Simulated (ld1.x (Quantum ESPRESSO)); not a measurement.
# Pseudopotential generation for curium: TM, LDA (PW92), part 2 of 2

Do these settings give a usable potential? It is generated, then checked for transferability, scattering, ghosts and hardness.

ld1.x (Quantum ESPRESSO) 7.5; LDA (PW92), scalar-relativistic. Earlier steps stand in the parts before.

## (3) Transferability test

File Cm.test.in:

```
 &input
   title='Cm', zed=96., rel=1, dft='PW', iswitch=2,
   config='[Rn] 5f7 6d1 7s1 7p0'
 /
 &test
   file_pseudo='Cm.UPF', nconf=10,
   configts(1)='5f7 6d1 7s1 7p0',
   configts(2)='5f7 6d1 7s2 7p0',
   configts(3)='5f7 6d1 7s0 7p0',
   configts(4)='5f7 6d0 7s0 7p0',
   configts(5)='5f7 6d2 7s0 7p0',
   configts(6)='5f7 6d0 7s2 7p1',
   configts(7)='5f8 6d0 7s2 7p0',
   configts(8)='5f6 6d2 7s2 7p0',
   configts(9)='5f7 6d1 7s1 7p0', lsdts(9)=1,
   configts(10)='5f7 6d1 7s2 7p0', lsdts(10)=1
 /
```

Launch:

```bash
$ ld1.x < Cm.test.in > Cm.test.out
```

Cm.test.out, the pseudopotential blocks, each with the warnings that came before it:

```text
     ---------------------- Testing the pseudopotential ----------------------

     Cm
     scalar relativistic calculation

     atomic number is 96.00   valence charge is 10.00
     dft =PW   lsd =0 sic =0 latt =0  beta=0.20 tr2=1.0E-14
     mesh =1295 r(mesh) = 100.54967 xmin = -7.00 dx = 0.01250

     n l     nl             e AE (Ry)        e PS (Ry)    De AE-PS (Ry)
     4 3     5F   1( 7.00)       -0.98632       -0.98592       -0.00039
     3 2     6D   1( 1.00)       -0.59477       -0.59476       -0.00000
     1 0     7S   1( 1.00)       -0.74837       -0.74837        0.00000
     2 1     7P   1( 0.00)       -0.41354       -0.41354       -0.00000

     eps = 1.1E-15  iter =  5

     Etot =  -62420.197119 Ry,  -31210.098559 Ha, -849270.046678 eV
     Etotps =  -165.706708 Ry,     -82.853354 Ha,   -2254.554618 eV

     Ekin =     109.938364 Ry,      54.969182 Ha,    1495.787644 eV
     Encl =    -130.038593 Ry,     -65.019297 Ha,   -1769.265196 eV
     Ehrt =      47.501430 Ry,      23.750715 Ha,     646.289885 eV
     Ecxc =    -128.592201 Ry,     -64.296100 Ha,   -1749.586020 eV
     (Ecc =    -110.734392 Ry,     -55.367196 Ha,   -1506.618159 eV)
     Epseu=     -64.515708 Ry,     -32.257854 Ha,    -877.780931 eV

     ---------------------- End of pseudopotential test ----------------------

     ---------------------- Testing the pseudopotential ----------------------

     Cm
     [...]
     n l     nl             e AE (Ry)        e PS (Ry)    De AE-PS (Ry)
     4 3     5F   1( 7.00)       -0.50877       -0.51179        0.00302
     3 2     6D   1( 1.00)       -0.15998       -0.15961       -0.00037
     1 0     7S   1( 2.00)       -0.34579       -0.34542       -0.00037
     2 1     7P   1( 0.00)       -0.08682       -0.08681       -0.00001

     eps = 7.6E-16  iter =  9

     Etot =  -62420.739493 Ry,  -31210.369746 Ha, -849277.426047 eV
     Etotps =  -166.249092 Ry,     -83.124546 Ha,   -2261.934125 eV
     dEtot_ae =      -0.542374 Ry
     dEtot_ps =      -0.542384 Ry,   Delta E=       0.000010 Ry

     [...]
     ---------------------- End of pseudopotential test ----------------------

     ---------------------- Testing the pseudopotential ----------------------

     Cm
     [...]
     n l     nl             e AE (Ry)        e PS (Ry)    De AE-PS (Ry)
     4 3     5F   1( 7.00)       -1.53576       -1.53590        0.00014
     3 2     6D   1( 1.00)       -1.08722       -1.09161        0.00439
     1 0     7S   1( 0.00)       -1.18715       -1.19101        0.00387
     2 1     7P   1( 0.00)       -0.77565       -0.77707        0.00142

     eps = 3.0E-16  iter =  7

     Etot =  -62419.231350 Ry,  -31209.615675 Ha, -849256.906724 eV
     Etotps =  -164.739017 Ry,     -82.369509 Ha,   -2241.388512 eV
     dEtot_ae =       0.965769 Ry
     dEtot_ps =       0.967691 Ry,   Delta E=      -0.001922 Ry

     [...]
     ---------------------- End of pseudopotential test ----------------------

     Warning: n=1, l=0 expected 0 nodes, found 1
     ---------------------- Testing the pseudopotential ----------------------

     Cm
     [...]
     n l     nl             e AE (Ry)        e PS (Ry)    De AE-PS (Ry)
     4 3     5F   1( 7.00)       -2.27498       -2.31040        0.03541  !
     3 2     6D   1( 0.00)       -1.71617       -1.74199        0.02583  !
     1 0     7S   1( 0.00)       -1.71882       -1.71882        0.00000
     2 1     7P   1( 0.00)       -1.21169       -1.22208        0.01039  !

     eps = 1.2E-16  iter =  7

     Etot =  -62417.835599 Ry,  -31208.917800 Ha, -849237.916567 eV
     Etotps =  -163.329030 Ry,     -81.664515 Ha,   -2222.204658 eV
     dEtot_ae =       2.361520 Ry
     dEtot_ps =       2.377678 Ry,   Delta E=      -0.016159 Ry

     [...]
     ---------------------- End of pseudopotential test ----------------------

     ---------------------- Testing the pseudopotential ----------------------

     Cm
     [...]
     n l     nl             e AE (Ry)        e PS (Ry)    De AE-PS (Ry)
     4 3     5F   1( 7.00)       -0.89811       -0.88267       -0.01543  !
     3 2     6D   1( 2.00)       -0.53873       -0.53630       -0.00243
     1 0     7S   1( 0.00)       -0.70757       -0.70784        0.00027
     2 1     7P   1( 0.00)       -0.38789       -0.38878        0.00089

     eps = 4.2E-16  iter =  9

     Etot =  -62420.035843 Ry,  -31210.017921 Ha, -849267.852404 eV
     Etotps =  -165.543762 Ry,     -82.771881 Ha,   -2252.337630 eV
     dEtot_ae =       0.161276 Ry
     dEtot_ps =       0.162946 Ry,   Delta E=      -0.001669 Ry

     [...]
     ---------------------- End of pseudopotential test ----------------------

     ---------------------- Testing the pseudopotential ----------------------

     Cm
     [...]
     n l     nl             e AE (Ry)        e PS (Ry)    De AE-PS (Ry)
     4 3     5F   1( 7.00)       -0.70400       -0.72506        0.02106  !
     3 2     6D   1( 0.00)       -0.29350       -0.29852        0.00501  !
     1 0     7S   1( 2.00)       -0.44681       -0.44771        0.00090
     2 1     7P   1( 1.00)       -0.14908       -0.14888       -0.00020

     eps = 6.8E-16  iter =  9

     Etot =  -62420.632521 Ry,  -31210.316261 Ha, -849275.970626 eV
     Etotps =  -166.140339 Ry,     -83.070170 Ha,   -2260.454469 eV
     dEtot_ae =      -0.435402 Ry
     dEtot_ps =      -0.433631 Ry,   Delta E=      -0.001771 Ry

     [...]
     ---------------------- End of pseudopotential test ----------------------

     ---------------------- Testing the pseudopotential ----------------------

     Cm
     [...]
     n l     nl             e AE (Ry)        e PS (Ry)    De AE-PS (Ry)
     4 3     5F   1( 8.00)       -0.23687       -0.18419       -0.05268  !
     3 2     6D   1( 0.00)       -0.08922       -0.08425       -0.00496
     1 0     7S   1( 2.00)       -0.30143       -0.30428        0.00284
     2 1     7P   1( 0.00)       -0.07165       -0.06910       -0.00255

     eps = 7.5E-15  iter = 17

     Etot =  -62420.989827 Ry,  -31210.494914 Ha, -849280.832023 eV
     Etotps =  -166.470515 Ry,     -83.235257 Ha,   -2264.946735 eV
     dEtot_ae =      -0.792708 Ry
     dEtot_ps =      -0.763807 Ry,   Delta E=      -0.028902 Ry

     [...]
     ---------------------- End of pseudopotential test ----------------------

     Warning: n=4, l=3 expected 0 nodes, found 1
     ---------------------- Testing the pseudopotential ----------------------

     Cm
     [...]
     n l     nl             e AE (Ry)        e PS (Ry)    De AE-PS (Ry)
     4 3     5F   1( 6.00)       -0.78823       -0.88138        0.09314  !
     3 2     6D   1( 2.00)       -0.22366       -0.23314        0.00948  !
     1 0     7S   1( 2.00)       -0.37667       -0.37128       -0.00538  !
     2 1     7P   1( 0.00)       -0.09336       -0.09090       -0.00246

     eps = 8.9E-15  iter = 15

     Etot =  -62420.279837 Ry,  -31210.139918 Ha, -849271.172110 eV
     Etotps =  -165.751744 Ry,     -82.875872 Ha,   -2255.167364 eV
     dEtot_ae =      -0.082718 Ry
     dEtot_ps =      -0.045036 Ry,   Delta E=      -0.037682 Ry

     [...]
     ---------------------- End of pseudopotential test ----------------------

     ---------------------- Testing the pseudopotential ----------------------

     Cm
     [...]
     n l     nl             e AE (Ry)        e PS (Ry)    De AE-PS (Ry)
     4 3     5F   1( 7.00)       -1.08042       -1.07127       -0.00915  !
     3 2     6D   1( 1.00)       -0.64009       -0.64127        0.00118
     1 0     7S   1( 1.00)       -0.78490       -0.78311       -0.00180
     2 1     7P   1( 0.00)       -0.43515       -0.43412       -0.00103
     4 3     5F   2( 0.00)       -0.79074       -0.78015       -0.01059  !
     3 2     6D   2( 0.00)       -0.49868       -0.49190       -0.00678  !
     1 0     7S   2( 0.00)       -0.66818       -0.66889        0.00070
     2 1     7P   2( 0.00)       -0.36038       -0.36021       -0.00017

     eps = 3.4E-15  iter =  9

     Etot =  -62420.764846 Ry,  -31210.382423 Ha, -849277.770998 eV
     Etotps =  -166.278764 Ry,     -83.139382 Ha,   -2262.337843 eV
     dEtot_ae =      -0.567727 Ry
     dEtot_ps =      -0.572056 Ry,   Delta E=       0.004329 Ry

     [...]
     ---------------------- End of pseudopotential test ----------------------

     ---------------------- Testing the pseudopotential ----------------------

     Cm
     [...]
     n l     nl             e AE (Ry)        e PS (Ry)    De AE-PS (Ry)
     4 3     5F   1( 7.00)       -0.60220       -0.59337       -0.00883  !
     3 2     6D   1( 1.00)       -0.19076       -0.19048       -0.00028
     1 0     7S   1( 1.00)       -0.36473       -0.36264       -0.00209
     2 1     7P   1( 0.00)       -0.09365       -0.09318       -0.00047
     4 3     5F   2( 0.00)       -0.32042       -0.30983       -0.01059  !
     3 2     6D   2( 0.00)       -0.10512       -0.09998       -0.00514  !
     1 0     7S   2( 1.00)       -0.31060       -0.31150        0.00090
     2 1     7P   2( 0.00)       -0.07374       -0.07287       -0.00088

     eps = 6.3E-15  iter = 11

     Etot =  -62421.253552 Ry,  -31210.626776 Ha, -849284.420186 eV
     Etotps =  -166.768461 Ry,     -83.384231 Ha,   -2269.000508 eV
     dEtot_ae =      -1.056433 Ry
     dEtot_ps =      -1.061753 Ry,   Delta E=       0.005320 Ry

     [...]
     ---------------------- End of pseudopotential test ----------------------
```

Excitation and ionisation energies from 5f7 6d1 7s1 7p0, with the error of the potential. Spin-polarised rows fill open shells by Hund's rule and count from the unpolarised reference. A star marks tests that logged a warning.

```csv
valence configuration,charge,ΔE all-electron (eV),error AE − PS (meV)
5f7 6d1 7s2 7p0,0,-7.379,+0.1
5f7 6d1 7s0 7p0,+2,13.140,-26
5f7 6d0 7s0 7p0 *,+3,32.130,-220
5f7 6d2 7s0 7p0,+1,2.194,-23
5f7 6d0 7s2 7p1,0,-5.924,-24
5f8 6d0 7s2 7p0,0,-10.785,-393
5f6 6d2 7s2 7p0 *,0,-1.125,-513
5f7 6d1 7s1 7p0 (spin-polarised),+1,-7.724,+59
5f7 6d1 7s2 7p0 (spin-polarised),0,-14.374,+72
```

## (4) Logarithmic derivatives

Taken from the files of the generation run. The phase is arctan(r·u′/u) with u = r·R, unwrapped, with energies in Ry. A pole is an energy at which the radial function vanishes at the test radius. The pseudo phase is shifted by a multiple of π to meet the all-electron one at the reference energy. Levels narrower than the energy grid can be missing from the poles. The last column is the largest difference on the grid between −1 and +1 Ry.

| channel | radius (bohr) | reference (Ry) | poles AE | poles PS | window around the reference with phases within 0.05 rad (Ry) | largest difference near zero (rad) |
| --- | --- | --- | --- | --- | --- | --- |
| s | 3.60 | -0.75 | 0.30 | 0.23, 2.69 | below 0.8 | 0.050 |
| p | 3.60 | -0.41 | -2.36, 1.56 | -1.36, 1.36, 4.62 | -1.2 to 1.7 | 0.012 |
| d | 3.60 | -0.59 | -0.20, 3.54 | -0.20, 3.35 | below 1.1 | 0.013 |
| f | 3.60 | -0.99 | -0.97, 2.03 | -0.96, 2.15 | below 0.4 | 0.091 |

Phases (rad) along the scan:

| E (Ry) | f AE | f PS | p AE | p PS |
| --- | --- | --- | --- | --- |
| -3.00 | 1.409 | 1.410 | 1.363 | 1.380 |
| -2.52 | 1.395 | 1.395 | 1.190 | 1.354 |
| -2.04 | 1.374 | 1.374 | -1.762 | 1.312 |
| -1.56 | 1.343 | 1.343 | -1.834 | 1.188 |
| -1.08 | 1.217 | 1.218 | -1.934 | -1.907 |
| -0.60 | -1.860 | -1.859 | -2.186 | -2.184 |
| -0.12 | -2.002 | -1.998 | -3.313 | -3.306 |
| 0.36 | -2.458 | -2.425 | -4.346 | -4.348 |
| 0.84 | -4.006 | -3.935 | -4.581 | -4.593 |
| 1.32 | -4.517 | -4.491 | -4.679 | -4.705 |
| 1.80 | -4.668 | -4.649 | -4.742 | -4.800 |
| 2.28 | -4.755 | -4.733 | -4.796 | -4.971 |
| 2.76 | -4.835 | -4.801 | -4.861 | -6.447 |
| 3.24 | -4.960 | -4.885 | -4.970 | -7.620 |
| 3.72 | -5.377 | -5.053 | -5.287 | -7.760 |
| 4.20 | -7.170 | -5.824 | -6.830 | -7.819 |
| 4.68 | -7.620 | -7.363 | -7.532 | -7.858 |

## (5) Cutoff and ghost test in a Bessel basis

A separate test, outside the generator: the pseudo-atom's Hamiltonian at the reference potential is diagonalised in spherical Bessel functions j_l(qr) that vanish at 20 bohr, with q² up to the cutoff.

All-electron valence levels (Ry): 7s -0.7484, 7p -0.4135, 6d -0.5948, 5f -0.9863. The lowest levels of each channel (Ry) by cutoff; the last column sums, over occupied levels, occupation times the distance from the level at 400 Ry. A positive value at high cutoff is not a bound level.

| cutoff (Ry) | s #1 | s #2 | p #1 | p #2 | d #1 | f #1 | Σ f·Δε (mRy) |
| --- | --- | --- | --- | --- | --- | --- | --- |
| 8 | -3.8322 | -0.7466 | -0.6531 | -0.3909 | -0.5815 | -0.0785 | 6369.2 |
| 15 | -4.4647 | -0.7482 | -1.3305 | -0.4133 | -0.5940 | -0.0796 | 6347.1 |
| 25 | -4.5281 | -0.7484 | -1.3876 | -0.4134 | -0.5946 | -0.0806 | 6339.2 |
| 40 | -4.5313 | -0.7484 | -1.3922 | -0.4135 | -0.5948 | -0.0840 | 6315.4 |
| 55 | -4.5313 | -0.7484 | -1.3923 | -0.4135 | -0.5948 | -0.1312 | 5985.2 |
| 70 | -4.5313 | -0.7484 | -1.3923 | -0.4135 | -0.5948 | -0.4151 | 3998.1 |
| 100 | -4.5313 | -0.7484 | -1.3923 | -0.4135 | -0.5948 | -0.8289 | 1101.4 |
| 140 | -4.5313 | -0.7484 | -1.3923 | -0.4135 | -0.5948 | -0.9574 | 201.7 |
| 200 | -4.5313 | -0.7484 | -1.3923 | -0.4135 | -0.5948 | -0.9852 | 7.1 |
| 230 | -4.5313 | -0.7484 | -1.3923 | -0.4135 | -0.5948 | -0.9861 | 0.9 |
| 300 | -4.5313 | -0.7484 | -1.3923 | -0.4135 | -0.5948 | -0.9861 | 0.5 |
| 400 | -4.5313 | -0.7484 | -1.3923 | -0.4135 | -0.5948 | -0.9862 | 0.0 |

The sum stays within 10 mRy from 200 Ry and within 1 mRy from 230 Ry. The sum leaves out empty levels, which can need more. Ghost test: ghost states, bound below the all-electron valence or empty levels of the same l: s at -61.7 eV, p at -18.9 eV.

## (6) Results

This closing draws on all 2 parts.

| quantity | value |
| --- | --- |
| cutoffs for 10 and 1 mRy, occupied levels | 200 Ry and 230 Ry |
| bound ghosts | s at -61.65 eV, p at -18.94 eV |
| largest test error (AE − PS), unpolarised tests | -513 meV, for 5f6 6d2 7s2 7p0 (one of 2 tests with a warning) |
| largest phase difference near zero energy, channels read | 0.091 rad |

**Reading.** It has a bound ghost (s, p), a state that the atom doesn't have, and that rules the file out. Close by lies the frozen 6s level (-62.8 eV). By total energies transferability is poor: the largest error is 513 meV on 1.1 eV, for 5f6 6d2 7s2 7p0. By its cutoff, 200 Ry for the looser tolerance, it is very hard. The slowest occupied level is 5f: taken alone it needs 230 Ry to come within 1 mRy, against 15 Ry for 6d. Of the channels read, f scatters worst near zero energy, by up to 0.09 rad.

The calculation behind this needed 3.1 s on one thread of Arm Neoverse V1. The machine was shared with other jobs.
